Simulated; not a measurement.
# H4NPSi: interaction energy of a dimer with the counterpoise correction from a Python script

The task is the interaction energy of a dimer with the counterpoise correction, for H4NPSi. SMILES: N1[SiH2]P1.

All numbers are computed with an electronic-structure code through its Python package. Level of theory: r2SCAN+D4/def2-SVPD.

### 1 The structure

Bond lengths: N1–Si2 1.663 Å, N1–P3 1.525 Å, Si2–P3 2.595 Å, N1–H4 0.999 Å, Si2–H5 1.495 Å, Si2–H6 1.489 Å, P3–H7 1.435 Å. Angles: N1–Si2–P3 33.8°, N1–Si2–H5 110.5°, N1–Si2–H6 114.7°, P3–Si2–H5 95.9°, P3–Si2–H6 95.4°, H5–Si2–H6 112.7°, Si2–N1–P3 108.9°, Si2–N1–H4 109.7°, P3–N1–H4 115.6°, N1–P3–Si2 37.3°, N1–P3–H7 102.6°, Si2–P3–H7 91.2°.

No structure file is read: the coordinates are typed or built in the script.

### 2 The script

The input, dimer.py:

```python
"""Binding of a H4NPSi dimer at a trial geometry."""

import dft as az

FIRST = [
    ("N", (-0.6662, -0.6806, 0.1658)),
    ("Si", (-0.5848, 0.9767, 0.0617)),
    ("P", (0.6745, -1.2117, 0.6628)),
    ("H", (-0.9837, -1.0567, -0.7035)),
    ("H", (0.3389, 1.3887, -1.0397)),
    ("H", (-0.2907, 1.6666, 1.3483)),
    ("H", (1.5123, -1.0831, -0.4954)),
]
SECOND = [
    ("N", (-3.8866, 4.1184, -2.0869)),
    ("Si", (-3.6745, 2.9162, -0.9582)),
    ("P", (-4.688, 5.253, -1.4568)),
    ("H", (-4.2722, 3.7303, -2.9227)),
    ("H", (-4.9759, 2.245, -0.6554)),
    ("H", (-2.9446, 3.338, 0.2695)),
    ("H", (-6.0186, 4.7164, -1.4222)),
]

def energy(atoms, ghosts=()):
    molecule = az.Crystal.molecule()
    for symbol, xyz in atoms:
        molecule = molecule.atom(symbol, xyz)
    calc = (
        molecule.calculation()
        .basis(gaussian="def2-SVPD")
        .functional("r2SCAN", dispersion="d4")
    )
    deck = calc.input()
    if ghosts:
        deck = deck.set(az.key.basis.gaussian.ghost_atoms, [{"symbol": s, "position_ang": list(xyz)} for s, xyz in ghosts])
    return az.Session.from_dict(deck).plan().execute().report["free_energy_ev"]

# monomers in their own basis and in the basis of the dimer
both = energy(FIRST + SECOND)
alone = energy(FIRST) + energy(SECOND)
ghosted = energy(FIRST, SECOND) + energy(SECOND, FIRST)
print(f"dimer {both:.6f} eV")
print(f"interaction, uncorrected   {23.060548 * (both - alone):8.3f} kcal/mol")
print(f"interaction, counterpoise  {23.060548 * (both - ghosted):8.3f} kcal/mol")
print(f"basis-set superposition    {23.060548 * (alone - ghosted):8.3f} kcal/mol")
```

### 3 What the engine is handed

The package turns the script's settings into the engine's input (first run):

```yaml
crystal:
  periodic: [false, false, false]
  atoms:
    - { symbol: "N", position_ang: [-0.6662, -0.6806, 0.1658] }
    - { symbol: Si, position_ang: [-0.5848, 0.9767, 0.0617] }
    - { symbol: P, position_ang: [0.6745, -1.2117, 0.6628] }
    - { symbol: H, position_ang: [-0.9837, -1.0567, -0.7035] }
    - { symbol: H, position_ang: [0.3389, 1.3887, -1.0397] }
    - { symbol: H, position_ang: [-0.2907, 1.6666, 1.3483] }
    - { symbol: H, position_ang: [1.5123, -1.0831, -0.4954] }
    - { symbol: "N", position_ang: [-3.8866, 4.1184, -2.0869] }
    - { symbol: Si, position_ang: [-3.6745, 2.9162, -0.9582] }
    - { symbol: P, position_ang: [-4.688, 5.253, -1.4568] }
    - { symbol: H, position_ang: [-4.2722, 3.7303, -2.9227] }
    - { symbol: H, position_ang: [-4.9759, 2.245, -0.6554] }
    - { symbol: H, position_ang: [-2.9446, 3.338, 0.2695] }
    - { symbol: H, position_ang: [-6.0186, 4.7164, -1.4222] }
basis:
  gaussian:
    orbitals: def2-SVPD
hamiltonian:
  xc: r2scan
  dispersion: d4
```

### 4 Launch

On the command line:

```bash
python dimer.py
```

The program printed:

```text
dimer -37420.116816 eV
interaction, uncorrected     -5.660 kcal/mol
interaction, counterpoise    -4.806 kcal/mol
basis-set superposition       0.854 kcal/mol
```

It took 66 s on 1 thread of Arm Neoverse V2, shared host; peak memory 0.37 GiB.

### 5 What changed from run to run

The engine's inputs for some of the other runs:

Run 2, against run 1:

```diff
@@ -11,7 +10,0 @@
-    - { symbol: "N", position_ang: [-3.8866, 4.1184, -2.0869] }
-    - { symbol: Si, position_ang: [-3.6745, 2.9162, -0.9582] }
-    - { symbol: P, position_ang: [-4.688, 5.253, -1.4568] }
-    - { symbol: H, position_ang: [-4.2722, 3.7303, -2.9227] }
-    - { symbol: H, position_ang: [-4.9759, 2.245, -0.6554] }
-    - { symbol: H, position_ang: [-2.9446, 3.338, 0.2695] }
-    - { symbol: H, position_ang: [-6.0186, 4.7164, -1.4222] }
```

Run 3, against run 1:

```diff
@@ -4,7 +3,0 @@
-    - { symbol: "N", position_ang: [-0.6662, -0.6806, 0.1658] }
-    - { symbol: Si, position_ang: [-0.5848, 0.9767, 0.0617] }
-    - { symbol: P, position_ang: [0.6745, -1.2117, 0.6628] }
-    - { symbol: H, position_ang: [-0.9837, -1.0567, -0.7035] }
-    - { symbol: H, position_ang: [0.3389, 1.3887, -1.0397] }
-    - { symbol: H, position_ang: [-0.2907, 1.6666, 1.3483] }
-    - { symbol: H, position_ang: [1.5123, -1.0831, -0.4954] }
```

Run 5, against run 1:

```diff
@@ -4,7 +3,0 @@
-    - { symbol: "N", position_ang: [-0.6662, -0.6806, 0.1658] }
-    - { symbol: Si, position_ang: [-0.5848, 0.9767, 0.0617] }
-    - { symbol: P, position_ang: [0.6745, -1.2117, 0.6628] }
-    - { symbol: H, position_ang: [-0.9837, -1.0567, -0.7035] }
-    - { symbol: H, position_ang: [0.3389, 1.3887, -1.0397] }
-    - { symbol: H, position_ang: [-0.2907, 1.6666, 1.3483] }
-    - { symbol: H, position_ang: [1.5123, -1.0831, -0.4954] }
@@ -20,0 +14,8 @@
+    ghost_atoms:
+      - { symbol: "N", position_ang: [-0.6662, -0.6806, 0.1658] }
+      - { symbol: Si, position_ang: [-0.5848, 0.9767, 0.0617] }
+      - { symbol: P, position_ang: [0.6745, -1.2117, 0.6628] }
+      - { symbol: H, position_ang: [-0.9837, -1.0567, -0.7035] }
+      - { symbol: H, position_ang: [0.3389, 1.3887, -1.0397] }
+      - { symbol: H, position_ang: [-0.2907, 1.6666, 1.3483] }
+      - { symbol: H, position_ang: [1.5123, -1.0831, -0.4954] }
```

Lines on the test bed's own set-up are left out of the output.

### 6 Run by run

From the records of these 5 runs:

```
run     system  ghost atoms  energy (eV)  SCF cycles  CPU time (s)
  1  H8N2P2Si2      not set  -37420.1168          27            29
  2     H4NPSi      not set  -18709.9356          18           4.5
  3     H4NPSi      not set  -18709.9357          18           4.5
  4     H4NPSi  a list of 7  -18709.9557          18            14
  5     H4NPSi  a list of 7  -18709.9527          18            14
```

Totals carry meaning only in balanced differences at one level of theory.

### 7 Outcome

```
                        quantity            value
 interaction energy, uncorrected  -5.660 kcal/mol
interaction energy, counterpoise  -4.806 kcal/mol
                   runs compared                5
```

The counterpoise correction takes away 15 % of the apparent binding. Uncorrected it is -5.660 kcal/mol, with the counterpoise correction -4.806 kcal/mol; the difference, 0.85 kcal/mol, is the superposition error. The dimer is a generated trial pose of unrelaxed monomers, not a minimum, so the figure is no binding energy, and the basis set is small.
